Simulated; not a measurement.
# NbPdO2: a trial structure relaxed, part 3 of 4

Aim: relax NbPdO2 from this start, MAX phase (211) type (P6_3/mmc, No. 194), and see where it ends.

DFT PBE, scalar-relativistic, plane waves, PAW.

## (4) Relaxing cell and atoms

Input file input.yaml:

```yaml
crystal:
  lattice:
    - [2.9210359618, 0.0, 0.0]
    - [-1.4605179809, 2.5296913483, 0.0]
    - [0.0, 0.0, 14.4943086767]
  atoms:
    - { symbol: Nb, position: [0.3333333333, 0.6666666667, 0.75] }
    - { symbol: Nb, position: [0.6666666667, 0.3333333333, 0.25] }
    - { symbol: Pd, position: [0.0, 0.0, 0.5] }
    - { symbol: Pd, position: [0.0, 0.0, 0.0] }
    - { symbol: O, position: [0.3333333333, 0.6666666667, 0.3347746951] }
    - { symbol: O, position: [0.6666666667, 0.3333333333, 0.8347746951] }
    - { symbol: O, position: [0.6666666667, 0.3333333333, 0.6652253049] }
    - { symbol: O, position: [0.3333333333, 0.6666666667, 0.1652253049] }
basis:
  ecutwfc: 420
kpoints:
  mp_grid: { grid: [12, 12, 4] }
hamiltonian:
  xc: pbe
scf:
  occupations: { method: gaussian, width: 0.1 }
output:
  forces: true
  stress: true
  eigenvalues: true
  write_density: true
  write_potential: true
  elf: true
  volumetric_format: npy
relax:
  adjacent_minimum: "off"
  f_tol: 0.01
  max_steps: 80
  cell: { stress_tol: 0.05 }
```

Launch:

```
$ dft run input.yaml --threads 1 --pin off --max-ram 2560MiB --backend cpu --events-out ev --progress --plain --runs-dir out
```

What it wrote:

```text
Warning: RAYON_NUM_THREADS=1 ignored (pool sized by the plan → 1); use --threads N
Engine: dft, aarch64-unknown-linux-gnu
Pseudopotentials: kind: paw
Pseudopotential: Nb, paw, valence charge 13, recommended cutoff 420 eV (normal), Nb.paw
Pseudopotential: Pd, paw, valence charge 18, recommended cutoff 420 eV (normal), Pd.paw
Pseudopotential: O, paw, valence charge 6, recommended cutoff 420 eV (normal), O.paw
Functional definition: PBE
  parameter kappa = 0.804
  parameter beta = 0.06672455060314922
  exchange = pbe_x(kappa = kappa, mu = beta*pi^2/3)
  correlation = pbe_c(beta = beta)
Crystal: 8 atoms, lattice volume = 107.103 Å³
Basis set: ecut = 420 eV, 2065 PW (Γ), exchange–correlation on 40×40×200 points (8 copies of the dense FFT grid, shifted against one another)
Bands: 52, of which v1, the nominal top of the filled ones, is band 43 counted from 1 (42 counted from 0)
Symmetry: 24 space group operations
Space group: P63/mmc (ITA 194), of the structure as read, at distance tolerance 4.7e-5 Å
k-points: 57 of 576
Non-local potential: Nb, projectors of the file, l = 0: 3, l = 1: 2, l = 2: 2, l = 3: 1
Non-local potential: Pd, projectors of the file, l = 0: 2, l = 1: 2, l = 2: 2, l = 3: 1
Non-local potential: O, projectors of the file, l = 0: 2, l = 1: 2, l = 2: 1
PAW form: soft (Blöchl's): semilocal exchange-correlation on the pseudo side does not see the compensation charge
PAW one-centre angular grid: Nb, 590 points (default); XC on 64 Gauss nodes
PAW one-centre angular grid: Pd, 590 points (default); XC on 64 Gauss nodes
PAW one-centre angular grid: O, 110 points (default); XC on 64 Gauss nodes
Initial density: superposition of atomic densities (neutral atoms: chi_scale 0, normalization atom), corrected by the library's trained network
Initial wavefunctions: pseudopotential atomic-orbital guess
Functional: x = pbe(κ = 0.804, μ = 0.2195149727645171), c = pbe(β = 0.06672455060314922)
SCF iter   1: F=—  HF=-25321.380684 eV  |F-HF|=—  |Δ(HF+E_count)|=         —  Δρ=3.75e-2  dr2=6.47e0  ethr=1.77e-3  ⟨swp⟩=5.9  Hψ=10255  notcnv=0  defer=23
preconditioner: auto → Kerker (q_TF=auto, 2.630 Å⁻¹)  [metal: Δε(μ)=0.006 eV  Ē_g=8.421 eV  σ=0.100 eV  W_gap=0.03  n_scr=30 (ndim 8)  ℏωp=26.4 eV  f_vac=0.001  D(μ)=11.40/eV (n_scr^D=152)]
SCF iter   2: F=—  HF=-25321.104987 eV  |F-HF|=—  |Δ(HF+E_count)|=   2.76e-1  Δρ=1.36e-2  dr2=1.42e0  ethr=1.77e-3  ⟨swp⟩=1.5  Hψ=3476  notcnv=0  defer=26
SCF iter   3: F=—  HF=-25321.042702 eV  |F-HF|=—  |Δ(HF+E_count)|=   6.23e-2  Δρ=6.28e-3  dr2=4.72e-2  ethr=1.65e-3  ⟨swp⟩=1.4  Hψ=2857  notcnv=0  defer=31
SCF iter   4: F=—  HF=-25321.039645 eV  |F-HF|=—  |Δ(HF+E_count)|=   3.06e-3  Δρ=2.57e-3  dr2=4.63e-2  ethr=5.48e-5  ⟨swp⟩=1.3  Hψ=3424  notcnv=0  defer=131
SCF iter   5: F=—  HF=-25321.038069 eV  |F-HF|=—  |Δ(HF+E_count)|=   1.58e-3  Δρ=8.67e-4  dr2=7.83e-3  ethr=5.38e-5  ⟨swp⟩=1.0  Hψ=2863  notcnv=0  defer=137
SCF iter   6: F=—  HF=-25321.037663 eV  |F-HF|=—  |Δ(HF+E_count)|=   4.06e-4  Δρ=2.77e-4  dr2=6.73e-4  ethr=9.11e-6  ⟨swp⟩=1.0  Hψ=2842  notcnv=0  defer=142
SCF iter   7: F=—  HF=-25321.037637 eV  |F-HF|=—  |Δ(HF+E_count)|=   2.58e-5  Δρ=6.30e-5  dr2=7.85e-6  ethr=7.83e-7  ⟨swp⟩=1.0  Hψ=2828  notcnv=0  defer=144
SCF iter   8: F=—  HF=-25321.037732 eV  |F-HF|=—  |Δ(HF+E_count)|=   9.49e-5  Δρ=2.77e-5  dr2=3.21e-6  ethr=9.13e-9  ⟨swp⟩=2.0  Hψ=3836  notcnv=0  defer=150
SCF iter   9: F=-25321.037732 eV  HF=-25321.037732 eV  |F-HF|=1.10e-8  |Δ(HF+E_count)|=   6.44e-8  Δρ=5.53e-6  dr2=3.72e-8  ethr=1.16e-10  ⟨swp⟩=12.3  Hψ=19969  notcnv=0
SCF 1 converged in 9 iterations: F = -25321.037732 eV  dr2 = 3.72e-8
relax step   1: F+E_penalty+E_count = -25321.03773169 eV  Δ(F+E_penalty+E_count) = +0.000e0 eV  max|allowed force component| = 4.833e-2 eV/Å  Δτ_max = 0.0000 Å  P = -0.155 GPa  Ω = 107.103 Å³  (9 SCF iters, dr2 threshold 1.00e-7 eV, accepted)
Crystal: 8 atoms, lattice volume = 107.150 Å³
Initial density: handed on by an earlier stage of this run
Initial wavefunctions: those handed on with the density
iter 1 solved again at ethr=1.61e-5 eV; its pass at ethr=3.10e-3 eV (dr2=1.38e-2 eV) is discarded
SCF iter   1: F=—  HF=-25321.038121 eV  |F-HF|=—  |Δ(HF+E_count)|=         —  Δρ=1.70e-3  dr2=1.36e-2  ethr=1.61e-5  ⟨swp⟩=1.8  Hψ=9137  notcnv=0
preconditioner: auto → Kerker (q_TF=auto, 2.630 Å⁻¹)  [metal: Δε(μ)=0.010 eV  Ē_g=8.562 eV  σ=0.100 eV  W_gap=0.05  n_scr=42 (ndim 8)  ℏωp=26.4 eV  f_vac=0.001  D(μ)=8.91/eV (n_scr^D=94)]
SCF iter   2: F=—  HF=-25321.037785 eV  |F-HF|=—  |Δ(HF+E_count)|=   3.36e-4  Δρ=6.88e-4  dr2=3.20e-3  ethr=1.58e-5  ⟨swp⟩=1.0  Hψ=2964  notcnv=0
SCF iter   3: F=—  HF=-25321.037664 eV  |F-HF|=—  |Δ(HF+E_count)|=   1.21e-4  Δρ=1.81e-4  dr2=1.90e-4  ethr=3.73e-6  ⟨swp⟩=1.0  Hψ=2964  notcnv=0
SCF iter   4: F=—  HF=-25321.037746 eV  |F-HF|=—  |Δ(HF+E_count)|=   8.15e-5  Δρ=6.08e-5  dr2=6.59e-6  ethr=2.21e-7  ⟨swp⟩=1.0  Hψ=2964  notcnv=0
iter 5 did not close the SCF: its close was put off for the readings that it lacked (scf_convergence_deferred on its scf_iter line)
SCF iter   5: F=-25321.037745 eV  HF=-25321.037745 eV  |F-HF|=5.74e-8  |Δ(HF+E_count)|=   1.02e-6  Δρ=1.55e-5  dr2=2.82e-7  ethr=7.66e-9  ⟨swp⟩=2.3  Hψ=4049  notcnv=0
SCF iter   6: F=-25321.037745 eV  HF=-25321.037745 eV  |F-HF|=4.34e-9  |Δ(HF+E_count)|=   1.30e-8  Δρ=5.23e-6  dr2=2.68e-8  ethr=3.28e-10  ⟨swp⟩=7.5  Hψ=19699  notcnv=0
SCF 2 converged in 6 iterations: F = -25321.037745 eV  dr2 = 2.68e-8
relax step   2: F+E_penalty+E_count = -25321.03774495 eV  Δ(F+E_penalty+E_count) = -1.327e-5 eV  max|allowed force component| = 9.802e-3 eV/Å  Δτ_max = 0.0021 Å  P = -0.102 GPa  Ω = 107.150 Å³  energy of the carried Pulay correction = -1.363e-4 eV  (6 SCF iters, dr2 threshold 4.11e-7 eV, accepted)
Crystal: 8 atoms, lattice volume = 107.055 Å³
iter 1 solved again at ethr=3.27e-6 eV; its pass at ethr=3.10e-3 eV (dr2=2.81e-3 eV) is discarded
SCF iter   1: F=—  HF=-25321.038125 eV  |F-HF|=—  |Δ(HF+E_count)|=         —  Δρ=7.87e-4  dr2=2.77e-3  ethr=3.27e-6  ⟨swp⟩=1.0  Hψ=9033  notcnv=0
preconditioner: auto → Kerker (q_TF=auto, 2.631 Å⁻¹)  [metal: Δε(μ)=0.001 eV  Ē_g=8.552 eV  σ=0.100 eV  W_gap=0.00  n_scr=30 (ndim 8)  ℏωp=26.4 eV  f_vac=0.001  D(μ)=8.85/eV (n_scr^D=94)]
SCF iter   2: F=—  HF=-25321.038063 eV  |F-HF|=—  |Δ(HF+E_count)|=   6.22e-5  Δρ=3.20e-4  dr2=6.38e-4  ethr=3.22e-6  ⟨swp⟩=1.0  Hψ=2964  notcnv=0
SCF iter   3: F=—  HF=-25321.038037 eV  |F-HF|=—  |Δ(HF+E_count)|=   2.57e-5  Δρ=7.74e-5  dr2=2.78e-5  ethr=7.42e-7  ⟨swp⟩=1.0  Hψ=2964  notcnv=0
SCF iter   4: F=—  HF=-25321.038132 eV  |F-HF|=—  |Δ(HF+E_count)|=   9.47e-5  Δρ=2.45e-5  dr2=9.67e-7  ethr=3.23e-8  ⟨swp⟩=1.0  Hψ=2974  notcnv=0
iter 5 did not close the SCF: its close was put off for the readings that it lacked (scf_convergence_deferred on its scf_iter line)
SCF iter   5: F=-25321.038131 eV  HF=-25321.038131 eV  |F-HF|=8.09e-9  |Δ(HF+E_count)|=   1.29e-7  Δρ=5.95e-6  dr2=3.47e-8  ethr=1.12e-9  ⟨swp⟩=2.4  Hψ=4148  notcnv=0
SCF iter   6: F=-25321.038131 eV  HF=-25321.038131 eV  |F-HF|=1.60e-9  |Δ(HF+E_count)|=   1.15e-9  Δρ=2.14e-6  dr2=4.59e-9  ethr=4.03e-11  ⟨swp⟩=6.4  Hψ=17725  notcnv=0
SCF 3 converged in 6 iterations: F = -25321.038131 eV  dr2 = 4.59e-9
relax step   3: F+E_penalty+E_count = -25321.03813144 eV  Δ(F+E_penalty+E_count) = -3.865e-4 eV  max|allowed force component| = 4.088e-3 eV/Å  Δτ_max = 0.0003 Å  P = +0.065 GPa  Ω = 107.055 Å³  energy of the carried Pulay correction = +1.405e-4 eV  (6 SCF iters, dr2 threshold 1.09e-7 eV, accepted)
Crystal: 8 atoms, lattice volume = 107.113 Å³
iter 1 solved again at ethr=5.38e-7 eV; its pass at ethr=3.10e-3 eV (dr2=4.62e-4 eV) is discarded
SCF iter   1: F=—  HF=-25321.037893 eV  |F-HF|=—  |Δ(HF+E_count)|=         —  Δρ=3.14e-4  dr2=4.67e-4  ethr=5.38e-7  ⟨swp⟩=1.0  Hψ=9034  notcnv=0
preconditioner: auto → Kerker (q_TF=auto, 2.630 Å⁻¹)  [metal: Δε(μ)=0.010 eV  Ē_g=8.560 eV  σ=0.100 eV  W_gap=0.06  n_scr=42 (ndim 8)  ℏωp=26.4 eV  f_vac=0.001  D(μ)=8.89/eV (n_scr^D=94)]
SCF iter   2: F=—  HF=-25321.037882 eV  |F-HF|=—  |Δ(HF+E_count)|=   1.19e-5  Δρ=1.28e-4  dr2=1.09e-4  ethr=5.38e-7  ⟨swp⟩=1.0  Hψ=2964  notcnv=0
SCF iter   3: F=—  HF=-25321.037877 eV  |F-HF|=—  |Δ(HF+E_count)|=   4.62e-6  Δρ=3.06e-5  dr2=4.69e-6  ethr=1.26e-7  ⟨swp⟩=1.0  Hψ=2964  notcnv=0
SCF iter   4: F=—  HF=-25321.037972 eV  |F-HF|=—  |Δ(HF+E_count)|=   9.49e-5  Δρ=8.74e-6  dr2=1.23e-7  ethr=5.45e-9  ⟨swp⟩=1.1  Hψ=2968  notcnv=0
iter 5 did not close the SCF: its close was put off for the readings that it lacked (scf_convergence_deferred on its scf_iter line)
SCF iter   5: F=-25321.037972 eV  HF=-25321.037972 eV  |F-HF|=7.71e-10  |Δ(HF+E_count)|=   1.77e-8  Δρ=1.93e-6  dr2=4.81e-9  ethr=1.43e-10  ⟨swp⟩=1.6  Hψ=3203  notcnv=0
SCF iter   6: F=-25321.037972 eV  HF=-25321.037972 eV  |F-HF|=2.91e-11  |Δ(HF+E_count)|=  4.87e-10  Δρ=5.80e-7  dr2=4.41e-10  ethr=5.59e-12  ⟨swp⟩=5.4  Hψ=16295  notcnv=0
SCF 4 converged in 6 iterations: F = -25321.037972 eV  dr2 = 4.41e-10
relax step   4: F+E_penalty+E_count = -25321.03797185 eV  Δ(F+E_penalty+E_count) = +1.596e-4 eV  max|allowed force component| = 6.763e-4 eV/Å  Δτ_max = 0.0003 Å  P = -0.004 GPa  Ω = 107.113 Å³  energy of the carried Pulay correction = -2.765e-5 eV  (6 SCF iters, dr2 threshold 1.23e-8 eV, accepted)
Initial wavefunctions: pseudopotential atomic-orbital guess (no wavefunctions were taken with the density)
iter 1 solved again at ethr=5.33e-7 eV; its pass at ethr=3.10e-3 eV (dr2=4.58e-4 eV) is discarded
SCF iter   1: F=—  HF=-25321.037967 eV  |F-HF|=—  |Δ(HF+E_count)|=         —  Δρ=4.44e-6  dr2=3.61e-9  ethr=5.33e-7  ⟨swp⟩=3.0  Hψ=17728  notcnv=0
eigensolver tolerance schedule: the retry pair's looser diagonalisation over-reported the residual by 126876.09 of it (diagonalisation noise at an unbounded share of the residual, at the tolerance the schedule requests for it); recorded, not acted on — ethr = c·dr2/N_el stays at c = 1.0e-1
preconditioner: auto → Kerker (q_TF=auto, 2.630 Å⁻¹)  [metal: Δε(μ)=0.008 eV  Ē_g=8.559 eV  σ=0.100 eV  W_gap=0.05  n_scr=42 (ndim 8)  ℏωp=26.4 eV  f_vac=0.001  D(μ)=8.87/eV (n_scr^D=94)]
SCF iter   2: F=—  HF=-25321.038060 eV  |F-HF|=—  |Δ(HF+E_count)|=   9.30e-5  Δρ=2.74e-6  dr2=1.37e-9  ethr=4.20e-12  ⟨swp⟩=3.4  Hψ=7913  notcnv=0
SCF iter   3: F=—  HF=-25321.038060 eV  |F-HF|=—  |Δ(HF+E_count)|=   2.68e-9  Δρ=9.58e-7  dr2=2.65e-10  ethr=1.59e-12  ⟨swp⟩=2.0  Hψ=3917  notcnv=0
iter 4 did not close the SCF: its close was put off for the readings that it lacked (scf_convergence_deferred on its scf_iter line)
SCF iter   4: F=-25321.038060 eV  HF=-25321.038060 eV  |F-HF|=3.27e-11  |Δ(HF+E_count)|=  4.73e-10  Δρ=1.49e-7  dr2=5.16e-11  ethr=1.00e-12  ⟨swp⟩=1.0  Hψ=2964  notcnv=0
iter 5 did not close the SCF: its close was put off for the readings that it lacked (scf_convergence_deferred on its scf_iter line)
SCF iter   5: F=-25321.038060 eV  HF=-25321.038060 eV  |F-HF|=1.46e-11  |Δ(HF+E_count)|=    0.00e0  Δρ=1.01e-7  dr2=1.58e-11  ethr=1.00e-12  ⟨swp⟩=1.0  Hψ=2964  notcnv=0
iter 6 did not close the SCF: its close was put off for the readings that it lacked (scf_convergence_deferred on its scf_iter line)
SCF iter   6: F=-25321.038060 eV  HF=-25321.038060 eV  |F-HF|=0.00e0  |Δ(HF+E_count)|=    0.00e0  Δρ=3.31e-8  dr2=1.09e-12  ethr=1.00e-12  ⟨swp⟩=1.0  Hψ=2964  notcnv=0
iter 7 did not close the SCF: its close was put off for the readings that it lacked (scf_convergence_deferred on its scf_iter line)
SCF iter   7: F=-25321.038060 eV  HF=-25321.038060 eV  |F-HF|=0.00e0  |Δ(HF+E_count)|=  3.64e-12  Δρ=1.83e-8  dr2=2.31e-13  ethr=1.00e-12  ⟨swp⟩=1.0  Hψ=2964  notcnv=0
SCF iter   8: F=-25321.038060 eV  HF=-25321.038060 eV  |F-HF|=0.00e0  |Δ(HF+E_count)|=  3.64e-12  Δρ=8.23e-9  dr2=4.45e-14  ethr=1.00e-12  ⟨swp⟩=3.0  Hψ=9446  notcnv=0
SCF 5 converged in 8 iterations: F = -25321.038060 eV  dr2 = 4.45e-14
relax step   5: F+E_penalty+E_count = -25321.03806021 eV  Δ(F+E_penalty+E_count) = -8.836e-5 eV  max|allowed force component| = 6.808e-4 eV/Å  Δτ_max = 0.0000 Å  P = -0.004 GPa  Ω = 107.113 Å³  stress off target by 5.18e-3 GPa  SCF on the basis re-selected at this cell (its energy is not comparable with the rows above)  (8 SCF iters)
basis re-selected at this cell: Δ(F+E_penalty+E_count) = -8.836e-5 eV, ΔP = +0.000 GPa vs the last step (what re-selecting the basis moved, of the pressure what is left beyond the Pulay correction that the steps carried, after the strain that the cell walked since its last selection, with what the two solves' SCF thresholds leave and, on support functions, any second-order correction that the steps lacked; it is no measure of the basis error at this ecutwfc). This SCF's stress stands 5.18e-3 GPa from its target on what of the cell is left free (relax.cell.stress_tol is 5.00e-2 GPa) and its largest allowed force component is 6.81e-4 eV/Å (relax.f_tol is 1.00e-2 eV/Å): within both
SCF converged after 8 iterations
Free energy (F): -25321.038060 eV
Harris-Foulkes:  -25321.038060 eV  (|F-HF|=0.00e0)
Internal energy: -25320.993686 eV  (E = F + TS)
E sigma→0 (E₀):  -25321.015873 eV
Entropy (-TS):   -0.044375 eV (-5.547 meV/atom)
Fermi energy:    12.763808 eV
--- Per-component energies (eV) ---
  E_band       = -699.056570
  E_kinetic    = 2518.684364
  E_local      = -7461.098475  (includes V_loc(G=0)·N_el)
  E_nonlocal   = 866.811260
  E_hartree    = 2807.718685
  E_xc         = -979.971458
  E_vxc        = -1220.695428  (∫ρ·V_xc dr)
  E_paw        = -14280.449399  (= ΣΔE_a)
  E_vpaw       = -1018.205710  (= ΣTr[D̂ρ^β])
  E_aug_tail   = 0.010045  (compensation charges beyond the density's cutoff)
  E_ewald      = -8792.698708
  E_smearing   = -0.044375  (= −TS)
  E_closure    = -0.000000  (closes the sum)
  Σ components = -25321.038060   (vs F -25321.038060, Δ=0.00e0)
--- Forces (eV/Å), atoms counted from 1 ---
  atom   1  Nb    -0.00000000    -0.00000000     0.00000000
  atom   2  Nb     0.00000000     0.00000000    -0.00000000
  atom   3  Pd     0.00000000     0.00000000     0.00000000
  atom   4  Pd    -0.00000000     0.00000000     0.00000000
  atom   5  O      0.00000000     0.00000000    -0.00068081
  atom   6  O     -0.00000000    -0.00000000    -0.00068081
  atom   7  O     -0.00000000    -0.00000000     0.00068081
  atom   8  O      0.00000000     0.00000000     0.00068081
  max |Σ_I F_I| component: 3.70e-17 eV/Å
--- Stress (GPa, compression-positive) ---
       -0.005177       0.000000      -0.000000
        0.000000      -0.005177      -0.000000
       -0.000000      -0.000000      -0.002158
  P = ⅓ Tr σ = -0.0042 GPa (-0.042 kbar)
--- Band table (eV; the first three rows and the last of 57) ---
  k-point 0: bands = ["-70.1872", "-70.1872", "-42.5789", "-42.5789", "-35.9721", "-35.9721", "-35.9721", "-35.9721", "-35.7360", "-35.7360", "-18.9280", "-18.9279", "-18.0726", "-18.0726", "-18.0726", "-18.0726", "-6.6983", "-6.6903", "-5.0859", "-5.0734", "5.7399", "5.9897", "8.0803", "8.0803", "8.0866", "8.0866", "8.2711", "9.1549", "9.1549", "9.1683", "9.1683", "9.3782", "9.5344", "10.0594", "11.2202", "11.2202", "11.2308", "11.2308", "12.2788", "12.6177", "12.6177", "12.6189", "12.6189", "13.6855", "13.8496", "14.6859", "15.8741", "15.8741", "15.8890", "15.8890", "16.6366", "16.7173"]
  k-point 1: bands = ["-70.1872", "-70.1872", "-42.5789", "-42.5789", "-35.9721", "-35.9721", "-35.9721", "-35.9721", "-35.7360", "-35.7360", "-18.9280", "-18.9279", "-18.0726", "-18.0726", "-18.0726", "-18.0726", "-6.6972", "-6.6915", "-5.0840", "-5.0752", "5.7716", "5.9471", "8.0812", "8.0812", "8.0856", "8.0856", "8.3846", "9.0645", "9.1567", "9.1567", "9.1662", "9.1662", "9.7630", "10.0329", "11.2217", "11.2217", "11.2292", "11.2292", "12.4157", "12.6179", "12.6179", "12.6187", "12.6187", "13.2620", "14.1956", "14.6380", "15.8761", "15.8761", "15.8868", "15.8868", "16.7199", "16.7199"]
  k-point 2: bands = ["-70.1872", "-70.1872", "-42.5789", "-42.5789", "-35.9721", "-35.9721", "-35.9721", "-35.9721", "-35.7360", "-35.7360", "-18.9280", "-18.9280", "-18.0726", "-18.0726", "-18.0726", "-18.0726", "-6.6943", "-6.6943", "-5.0796", "-5.0796", "5.8542", "5.8542", "8.0833", "8.0833", "8.0833", "8.0833", "8.6803", "8.6803", "9.1614", "9.1614", "9.1614", "9.1614", "9.9427", "9.9427", "11.2255", "11.2255", "11.2255", "11.2255", "12.6183", "12.6183", "12.6183", "12.6183", "12.7792", "12.7792", "14.4820", "14.4820", "15.8813", "15.8813", "15.8813", "15.8813", "16.7263", "16.7263"]
  k-point 56: bands = ["-70.1691", "-70.1691", "-42.3678", "-42.3678", "-36.0874", "-36.0874", "-36.0874", "-36.0874", "-35.7134", "-35.7134", "-19.1988", "-19.1988", "-18.8866", "-18.8866", "-18.4929", "-18.4929", "-5.7430", "-5.7430", "-5.2971", "-5.2971", "6.0538", "6.0538", "7.6632", "7.6632", "7.7119", "7.7119", "8.2532", "8.2532", "9.2007", "9.2007", "9.2551", "9.2551", "11.2760", "11.2760", "11.2776", "11.2776", "11.6808", "11.6808", "11.8080", "11.8080", "12.3186", "12.3186", "12.7371", "12.7371", "15.2883", "15.2883", "17.8751", "17.8751", "18.2272", "18.2272", "18.4554", "18.4554"]
--- Relaxed structure (4 steps of the walk, 4 accepted, 1 SCFs on fresh bases) ---
  F+E_penalty+E_count = -25321.03806021 eV   max|allowed force component| = 6.808e-4 eV/Å   (the final SCF, on the basis selected at the relaxed cell)
  cell:  # Å, volume = 107.1126 Å³
    - [2.9219637721158813, -4.422557712085686e-33, 1.2348169315842852e-20]
    - [-1.4609818860579407, 2.530494855590158, -6.1740846579236145e-21]
    - [6.127215823293793e-20, -1.2539957439291664e-32, 14.48639349799173]
  atoms:
    - { symbol: Nb, position: [0.33333333333333326, 0.6666666666666665, 0.7499999999999999] }
    - { symbol: Nb, position: [0.6666666666666666, 0.33333333333333326, 0.25] }
    - { symbol: Pd, position: [-3.4606553688208144e-33, -5.012089245236637e-34, 0.5] }
    - { symbol: Pd, position: [-3.715132723714482e-33, -1.0087622658134504e-33, 3.74009618764498e-21] }
    - { symbol: O, position: [0.33333333333333326, 0.6666666666666665, 0.33463420178668996] }
    - { symbol: O, position: [0.6666666666666666, 0.33333333333333326, 0.83463420178669] }
    - { symbol: O, position: [0.6666666666666666, 0.33333333333333326, 0.6653657982133101] }
    - { symbol: O, position: [0.33333333333333326, 0.6666666666666665, 0.16536579821331002] }
```

Run time: 1.8 min. Hardware: 1 thread of Arm Neoverse V1, shared host; peak memory 0.48 GiB.

Relaxation path:

```
step  E - E(step 1) (eV/cell)  largest force component (eV/Å)  pressure (GPa)  volume (Å³)
   1                   0.0000                          0.0483           -0.16       107.10
   2                   0.0000                          0.0098           -0.10       107.15
   3                  -0.0004                          0.0041            0.07       107.05
   4                  -0.0002                          0.0007            0.00       107.11
   5                  -0.0003                          0.0007            0.00       107.11
```

Step 1 is the start. Step 5 repeats the geometry before it on a plane-wave basis chosen anew for that cell, so its energy need not be comparable with the rows above.

|  | before | after | change |
| --- | --- | --- | --- |
| a (Å) | 2.921 | 2.922 | 0.0 % |
| b (Å) | 2.921 | 2.922 | 0.0 % |
| c (Å) | 14.494 | 14.486 | -0.1 % |
| volume (Å³/atom) | 13.39 | 13.39 | 0.0 % |
| shortest distance (Å) | 2.087 | 2.085 | -0.1 % |
| space group (0.01 Å) | P6_3/mmc | P6_3/mmc | same |

Forces and stress were held to the start's 24 operations: a distortion of lower symmetry was not tested.

Density in a lattice plane of the grid's cell (edges 2.92 and 14.49 Å, at 0.333 of the third edge), which holds Nb and O.

Values in e/Å³, 12 rows by 6 columns:
```
0.09 0.09 0.09 0.11 0.14 0.11
0.38 0.14 0.38 3.27 7.53 3.25
0.69 1.27 0.69 0.33 0.32 0.33
0.38 0.14 0.38 3.22 7.46 3.21
0.09 0.09 0.09 0.12 0.15 0.12
0.71 1.39 0.71 0.24 0.15 0.24
0.09 0.11 0.09 0.06 0.04 0.06
0.37 0.58 0.38 0.22 0.23 0.22
0.69 0.28 0.69 4.34 4.35 4.33
0.38 0.58 0.38 0.22 0.23 0.22
0.09 0.11 0.09 0.06 0.04 0.06
0.73 1.44 0.73 0.24 0.15 0.24
```
Columns run along the first of these edges and rows up along the second, over one cell in 6 and 12 even steps from the bottom left corner. Atoms in the plane (fractional): Nb at (0.67, 0.25), O at (0.67, 0.83), O at (0.67, 0.67).

ELF in the same plane.

Values, 12 rows by 6 columns:
```
0.05 0.07 0.05 0.09 0.18 0.09
0.50 0.06 0.50 0.78 0.26 0.78
0.30 0.59 0.30 0.12 0.14 0.12
0.50 0.06 0.50 0.78 0.28 0.78
0.06 0.07 0.06 0.11 0.21 0.11
0.30 0.40 0.30 0.18 0.17 0.18
0.06 0.06 0.06 0.05 0.04 0.05
0.50 0.69 0.50 0.12 0.13 0.12
0.30 0.18 0.30 0.73 0.09 0.73
0.50 0.69 0.50 0.12 0.13 0.12
0.05 0.06 0.05 0.05 0.04 0.05
0.30 0.40 0.30 0.18 0.17 0.18
```
Columns run along the first of these edges and rows up along the second, over one cell in 6 and 12 even steps from the bottom left corner. Atoms in the plane (fractional): Nb at (0.67, 0.25), O at (0.67, 0.83), O at (0.67, 0.67).

Both are smooth fields of the valence electrons: close to the nuclei they are not physical.

The highest ELF values outside the cores: 0.85 in the shell around O, 0.6 Å from O; 0.85 beside O, off the lines to its neighbours, 0.5 Å from O; 0.63 between the atoms, 1.7 Å from Nb.

(Part 3 of 4 ends here.)
